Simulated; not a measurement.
# Zn2CdTe3: from a guess to a relaxed structure, part 4 of 4

Aim: relax a trial structure of Zn2CdTe3 and see where it ends, then test the end with a random kick.

DFT PBE, scalar-relativistic, plane waves, PAW. Earlier steps stand in the parts before.

## (8) Relaxation on the finer mesh (after the kick)

input.yaml reads:

```yaml
crystal:
  lattice:
    - [4.5106837951, 0.0, 0.0]
    - [-2.2553418976, 3.906366755, 0.0]
    - [0.0, 0.0, 21.8958419163]
  atoms:
    - { symbol: Zn, position: [0.3333333333, 0.6666666667, 0.0015023007] }
    - { symbol: Zn, position: [0.6666666667, 0.3333333333, 0.1616911563] }
    - { symbol: Zn, position: [0.6666666667, 0.3333333333, 0.5011495521] }
    - { symbol: Zn, position: [0.6666666667, 0.3333333333, 0.8409241982] }
    - { symbol: Cd, position: [0.3333333333, 0.6666666667, 0.3335845146] }
    - { symbol: Cd, position: [0.3333333333, 0.6666666667, 0.6730352068] }
    - { symbol: Te, position: [0.3333333333, 0.6666666667, 0.1233849596] }
    - { symbol: Te, position: [0.3333333333, 0.6666666667, 0.463312478] }
    - { symbol: Te, position: [0.3333333333, 0.6666666667, 0.8027461312] }
    - { symbol: Te, position: [0.6666666667, 0.3333333333, 0.2831831381] }
    - { symbol: Te, position: [0.6666666667, 0.3333333333, 0.6226773519] }
    - { symbol: Te, position: [0.6666666667, 0.3333333333, 0.9628080127] }
basis:
  ecutwfc: 420
kpoints:
  mp_grid: { grid: [6, 6, 2] }
hamiltonian:
  xc: pbe
scf:
  occupations: { method: gaussian, width: 0.02 }
output:
  forces: true
  stress: true
  eigenvalues: true
relax:
  adjacent_minimum: "off"
  f_tol: 0.01
  max_steps: 80
  cell: { stress_tol: 0.05 }
```

Launch:

```bash
dft run input.yaml --threads 4 --pin off --max-ram 8192MiB --backend cpu --events-out ev --progress --plain --runs-dir out
```

Output:

```text
Warning: RAYON_NUM_THREADS=4 ignored (pool sized by the plan → 4); use --threads N
Engine: dft, x86_64-unknown-linux-gnu
Pseudopotentials: kind: paw
Pseudopotential: Zn, paw, valence charge 12, recommended cutoff 420 eV (normal), Zn.paw
Pseudopotential: Cd, paw, valence charge 20, recommended cutoff 420 eV (normal), Cd.paw
Pseudopotential: Te, paw, valence charge 16, recommended cutoff 420 eV (normal), Te.paw
Functional definition: PBE
  parameter kappa = 0.804
  parameter beta = 0.06672455060314922
  exchange = pbe_x(kappa = kappa, mu = beta*pi^2/3)
  correlation = pbe_c(beta = beta)
Crystal: 12 atoms, lattice volume = 385.813 Å³
Basis set: ecut = 420 eV, 7579 PW (Γ), exchange–correlation on 64×64×300 points (8 copies of the dense FFT grid, shifted against one another)
Bands: 111, of which v1, the nominal top of the filled ones, is band 92 counted from 1 (91 counted from 0)
Symmetry: 6 space group operations
Space group: P3m1 (ITA 156), of the structure as read, at distance tolerance 7.3e-5 Å
k-points: 14 of 72 (time reversal used)
Non-local potential: Zn, projectors of the file, l = 0: 2, l = 1: 2, l = 2: 3, l = 3: 1
Non-local potential: Cd, projectors of the file, l = 0: 3, l = 1: 2, l = 2: 2, l = 3: 1
Non-local potential: Te, projectors of the file, l = 0: 2, l = 1: 2, l = 2: 2, l = 3: 2
PAW form: soft (Blöchl's): semilocal exchange-correlation on the pseudo side does not see the compensation charge
PAW one-centre angular grid: Zn, 590 points (default); XC on 64 Gauss nodes
PAW one-centre angular grid: Cd, 590 points (default); XC on 64 Gauss nodes
PAW one-centre angular grid: Te, 590 points (default); XC on 64 Gauss nodes
Initial density: superposition of atomic densities (neutral atoms: chi_scale 0, normalization atom), corrected by the library's trained network
Initial wavefunctions: pseudopotential atomic-orbital guess
Functional: x = pbe(κ = 0.804, μ = 0.2195149727645171), c = pbe(β = 0.06672455060314922)
SCF iter   1: F=—  HF=-71670.066941 eV  |F-HF|=—  |Δ(HF+E_count)|=         —  Δρ=1.17e-3  dr2=1.52e-2  ethr=1.77e-3  ⟨swp⟩=7.1  Hψ=6215  notcnv=0  defer=25
preconditioner: auto → Resta (q_TF=auto, 2.412 Å⁻¹)  ε∞=4.7  [insulator: Δε(μ)=0.703 eV  Ē_g=10.279 eV  σ=0.020 eV  W_gap=1.00  n_scr=94 (ndim 8)  ℏωp=19.6 eV  f_vac=0.149  D(μ)=0.00/eV (n_scr^D=0)  ε∞_Penn≈4.7]
SCF iter   2: F=—  HF=-71670.066055 eV  |F-HF|=—  |Δ(HF+E_count)|=   8.86e-4  Δρ=7.17e-4  dr2=4.29e-3  ethr=8.24e-6  ⟨swp⟩=2.1  Hψ=2636  notcnv=0  defer=176
SCF iter   3: F=—  HF=-71670.065922 eV  |F-HF|=—  |Δ(HF+E_count)|=   1.33e-4  Δρ=4.08e-4  dr2=5.01e-4  ethr=2.33e-6  ⟨swp⟩=2.0  Hψ=2219  notcnv=0  defer=176
SCF iter   4: F=—  HF=-71670.065824 eV  |F-HF|=—  |Δ(HF+E_count)|=   9.74e-5  Δρ=1.56e-4  dr2=1.42e-4  ethr=2.72e-7  ⟨swp⟩=2.0  Hψ=2010  notcnv=0  defer=176
SCF iter   5: F=—  HF=-71670.065842 eV  |F-HF|=—  |Δ(HF+E_count)|=   1.71e-5  Δρ=8.54e-5  dr2=4.51e-5  ethr=7.71e-8  ⟨swp⟩=2.0  Hψ=1891  notcnv=0  defer=176
SCF iter   6: F=—  HF=-71670.066086 eV  |F-HF|=—  |Δ(HF+E_count)|=   2.45e-4  Δρ=3.29e-5  dr2=7.14e-6  ethr=2.45e-8  ⟨swp⟩=2.0  Hψ=2130  notcnv=0  defer=176
SCF iter   7: F=—  HF=-71670.066094 eV  |F-HF|=—  |Δ(HF+E_count)|=   8.19e-6  Δρ=9.22e-6  dr2=5.11e-7  ethr=3.88e-9  ⟨swp⟩=2.1  Hψ=2606  notcnv=0  defer=176
SCF iter   8: F=-71670.066096 eV  HF=-71670.066095 eV  |F-HF|=4.28e-8  |Δ(HF+E_count)|=   1.22e-6  Δρ=4.88e-6  dr2=9.53e-8  ethr=5.43e-11  ⟨swp⟩=11.9  Hψ=8180  notcnv=0
SCF 1 converged in 8 iterations: F = -71670.066096 eV  dr2 = 9.53e-8
relax step   1: F+E_penalty+E_count = -71670.06609554 eV  Δ(F+E_penalty+E_count) = +0.000e0 eV  max|allowed force component| = 9.087e-2 eV/Å  Δτ_max = 0.0000 Å  P = -0.486 GPa  Ω = 385.813 Å³  (8 SCF iters, dr2 threshold 1.00e-7 eV, accepted)
[... 14 lines left out ...]
relax step   2: F+E_penalty+E_count = -71670.08906197 eV  Δ(F+E_penalty+E_count) = -2.297e-2 eV  max|allowed force component| = 8.091e-2 eV/Å  Δτ_max = 0.0304 Å  P = +0.318 GPa  Ω = 377.534 Å³  energy of the carried Pulay correction = +2.144e-3 eV  (7 SCF iters, dr2 threshold 1.20e-6 eV, accepted)
[... 11 lines left out ...]
relax step   3: F+E_penalty+E_count = -71670.09723347 eV  Δ(F+E_penalty+E_count) = -8.172e-3 eV  max|allowed force component| = 2.571e-2 eV/Å  Δτ_max = 0.0250 Å  P = -0.005 GPa  Ω = 380.433 Å³  energy of the carried Pulay correction = +1.388e-3 eV  (6 SCF iters, dr2 threshold 5.53e-7 eV, accepted)
[... 10 lines left out ...]
relax step   4: F+E_penalty+E_count = -71670.09734012 eV  Δ(F+E_penalty+E_count) = -1.066e-4 eV  max|allowed force component| = 5.531e-3 eV/Å  Δτ_max = 0.0033 Å  P = -0.005 GPa  Ω = 380.468 Å³  energy of the carried Pulay correction = +1.379e-3 eV  (6 SCF iters, dr2 threshold 4.13e-8 eV, accepted)
[... 12 lines left out ...]
relax step   5: F+E_penalty+E_count = -71670.09599905 eV  Δ(F+E_penalty+E_count) = +1.341e-3 eV  max|allowed force component| = 5.458e-3 eV/Å  Δτ_max = 0.0000 Å  P = -0.005 GPa  Ω = 380.468 Å³  stress off target by 1.04e-2 GPa  SCF on the basis re-selected at this cell (its energy is not comparable with the rows above)  (7 SCF iters)
basis re-selected at this cell: Δ(F+E_penalty+E_count) = +1.341e-3 eV, ΔP = +0.000 GPa vs the last step (what re-selecting the basis moved, of the pressure what is left beyond the Pulay correction that the steps carried, after the strain that the cell walked since its last selection, with what the two solves' SCF thresholds leave and, on support functions, any second-order correction that the steps lacked; it is no measure of the basis error at this ecutwfc). The dense FFT grid was sized anew with the basis: this SCF ran on 30×30×150 points, the steps before it on 32×32×150, so part of this shift can come from that change (see relax.cell in the input reference). This SCF's stress stands 1.04e-2 GPa from its target on what of the cell is left free (relax.cell.stress_tol is 5.00e-2 GPa) and its largest allowed force component is 5.46e-3 eV/Å (relax.f_tol is 1.00e-2 eV/Å): within both
SCF converged after 7 iterations
Free energy (F): -71670.095999 eV
Harris-Foulkes:  -71670.095999 eV  (|F-HF|=1.16e-10)
Internal energy: -71670.095999 eV  (E = F + TS)
E sigma→0 (E₀):  -71670.095999 eV
Fermi energy:    7.035248 eV
--- Per-component energies (eV) ---
  E_band       = -2753.112118
  E_kinetic    = 2612.593214
  E_local      = -24985.802950  (includes V_loc(G=0)·N_el)
  E_nonlocal   = 662.564048
  E_hartree    = 12591.332970
  E_xc         = -1643.855842
  E_vxc        = -1270.393993  (∫ρ·V_xc dr)
  E_paw        = -43456.016210  (= ΣΔE_a)
  E_vpaw       = -4954.736498  (= ΣTr[D̂ρ^β])
  E_aug_tail   = -0.002545  (compensation charges beyond the density's cutoff)
  E_ewald      = -17450.908684
  E_smearing   = -0.000000  (= −TS)
  E_closure    = 0.000000  (closes the sum)
  Σ components = -71670.095999   (vs F -71670.095999, Δ=0.00e0)
--- Forces (eV/Å), atoms counted from 1 ---
  atom   1  Zn    -0.00000000     0.00000000    -0.00263649
  atom   2  Zn     0.00000000    -0.00000000    -0.00384004
  atom   3  Zn     0.00000000    -0.00000000    -0.00344364
  atom   4  Zn     0.00000000    -0.00000000    -0.00136491
  atom   5  Cd    -0.00000000     0.00000000    -0.00332521
  atom   6  Cd    -0.00000000     0.00000000    -0.00355463
  atom   7  Te    -0.00000000     0.00000000     0.00165947
  atom   8  Te    -0.00000000     0.00000000     0.00503787
  atom   9  Te    -0.00000000     0.00000000     0.00545829
  atom  10  Te     0.00000000    -0.00000000     0.00311195
  atom  11  Te     0.00000000    -0.00000000     0.00175373
  atom  12  Te     0.00000000    -0.00000000     0.00114389
  max |Σ_I F_I| component: 2.92e-7 eV/Å
--- Stress (GPa, compression-positive) ---
       -0.010390      -0.000000      -0.000000
       -0.000000      -0.010390      -0.000000
        0.000000      -0.000000       0.005944
  P = ⅓ Tr σ = -0.0049 GPa (-0.049 kbar)
--- Band table (eV; the first three rows and the last of 14) ---
  k-point 0: bands = ["-95.4678", "-95.4600", "-56.5307", "-56.5307", "-56.5293", "-56.5230", "-56.5230", "-56.5214", "-29.5815", "-29.5809", "-29.5792", "-29.5792", "-29.5790", "-29.5790", "-29.5734", "-29.5734", "-29.5734", "-29.5734", "-29.5615", "-29.5615", "-29.5602", "-29.5598", "-29.5598", "-29.5593", "-29.5542", "-29.5542", "-29.5529", "-29.5529", "-29.3450", "-29.3383", "-29.3344", "-29.3344", "-29.3276", "-29.3276", "-29.3124", "-29.3124", "-29.3055", "-29.3055", "-4.7843", "-4.6255", "-4.5756", "-4.2806", "-4.1911", "-4.0697", "-1.5756", "-1.5756", "-1.5677", "-1.5677", "-1.4604", "-1.4127", "-1.3707", "-1.3707", "-1.3629", "-1.3629", "-0.1569", "-0.1569", "-0.1524", "-0.1492", "-0.1492", "-0.1461", "-0.1461", "-0.1302", "-0.1302", "-0.0843", "-0.0604", "0.0111", "0.0111", "0.0125", "0.0125", "0.0214", "0.0214", "0.0334", "0.0334", "0.0850", "1.8891", "2.7346", "2.8062", "4.6198", "4.6872", "5.6780", "5.6780", "5.8903", "5.8903", "5.9358", "5.9358", "6.2912", "6.2912", "6.4408", "6.5351", "6.5351", "6.6796", "6.6796", "7.3906", "7.9518", "8.2529", "8.2865", "8.7888", "9.0602", "10.9062", "10.9062", "11.0045", "11.1548", "11.2031", "11.2031", "11.2466", "11.2466", "11.4607", "11.7884", "11.7884", "12.0732", "12.0732"]
[... 3 lines left out ...]
--- Relaxed structure (4 steps of the walk, 4 accepted, 1 SCFs on fresh bases) ---
  F+E_penalty+E_count = -71670.09599905 eV   max|allowed force component| = 5.458e-3 eV/Å   (the final SCF, on the basis selected at the relaxed cell)
  cell:  # Å, volume = 380.4676 Å³
    - [4.457468195434016, 2.8527064401896543e-11, -2.84264090771363e-19]
    - [-2.2287340977417127, 3.860280693792773, 8.527922723099259e-19]
    - [-1.3798798312759817e-18, 3.983369960076818e-18, 22.111107223230977]
  atoms:
    - { symbol: Zn, position: [0.33333333333333326, 0.6666666666666667, 0.0017559721986618053] }
    - { symbol: Zn, position: [0.6666666666666666, 0.33333333333333337, 0.16185279961861507] }
    - { symbol: Zn, position: [0.6666666666666666, 0.33333333333333337, 0.5013509510502221] }
    - { symbol: Zn, position: [0.6666666666666666, 0.33333333333333337, 0.8412212595809013] }
    - { symbol: Cd, position: [0.33333333333333326, 0.6666666666666667, 0.3339812440332976] }
    - { symbol: Cd, position: [0.33333333333333326, 0.6666666666666667, 0.6735200267037714] }
    - { symbol: Te, position: [0.33333333333333326, 0.6666666666666667, 0.1231630340513659] }
    - { symbol: Te, position: [0.33333333333333326, 0.6666666666666667, 0.46283175713709573] }
    - { symbol: Te, position: [0.33333333333333326, 0.6666666666666667, 0.8023573709231935] }
    - { symbol: Te, position: [0.6666666666666666, 0.33333333333333337, 0.282858525138003] }
    - { symbol: Te, position: [0.6666666666666666, 0.33333333333333337, 0.6224190363571356] }
    - { symbol: Te, position: [0.6666666666666666, 0.33333333333333337, 0.9626870234077376] }
```

Wall time 83 s (4 threads of AMD EPYC 7R43 (Zen 3), shared host); peak memory 1.4 GiB.

Relaxation path:

| step | energy from step 1 (eV/cell) | largest force component (eV/Å) | pressure (GPa) | volume (Å³) |
| --- | --- | --- | --- | --- |
| 1 | 0.0000 | 0.0909 | -0.49 | 385.81 |
| 2 | -0.0230 | 0.0809 | 0.32 | 377.53 |
| 3 | -0.0311 | 0.0257 | 0.00 | 380.43 |
| 4 | -0.0312 | 0.0055 | 0.00 | 380.47 |
| 5 | -0.0299 | 0.0055 | 0.00 | 380.47 |

Step 1 is the start. Step 5 repeats the geometry before it on a plane-wave basis chosen anew for that cell, so its energy need not be comparable with the rows above.

|  | before | after | change |
| --- | --- | --- | --- |
| a (Å) | 4.511 | 4.457 | -1.2 % |
| b (Å) | 4.511 | 4.457 | -1.2 % |
| c (Å) | 21.896 | 22.111 | +1.0 % |
| volume (Å³/atom) | 32.15 | 31.71 | -1.4 % |
| shortest distance (Å) | 2.660 | 2.676 | +0.6 % |
| space group (0.01 Å) | P3m1 | P3m1 | same |

The run keeps the 6 symmetry operations of the start, so it could not have lowered the symmetry.

## (9) Summary of results

The summary covers parts 1 to 4.

| quantity | value |
| --- | --- |
| symmetry at the first end (tolerance 0.02 Å) | space group P3m1 (No. 156) |
| conventional cell | a = 4.458 Å, b = 4.458 Å, c = 22.112 Å, α = 90.00°, β = 90.00°, γ = 120.00° |
| volume | 31.71 Å³/atom |
| energy over the elements | -0.44 eV/atom |
| gap on the mesh | 0.71 eV |

**Reading.** The space group P3m1 (No. 156) is kept, at nearly the size of the first guess. It lies below the elements, which doesn't yet make it stable: competing phases were not computed in this session. The kicked cell came back to the same energy, so the end is stable against the distortions that fit this cell and this draw; modes that don't fit the cell aren't tested. Spin-orbit coupling is left out, which matters for the bands of Te.
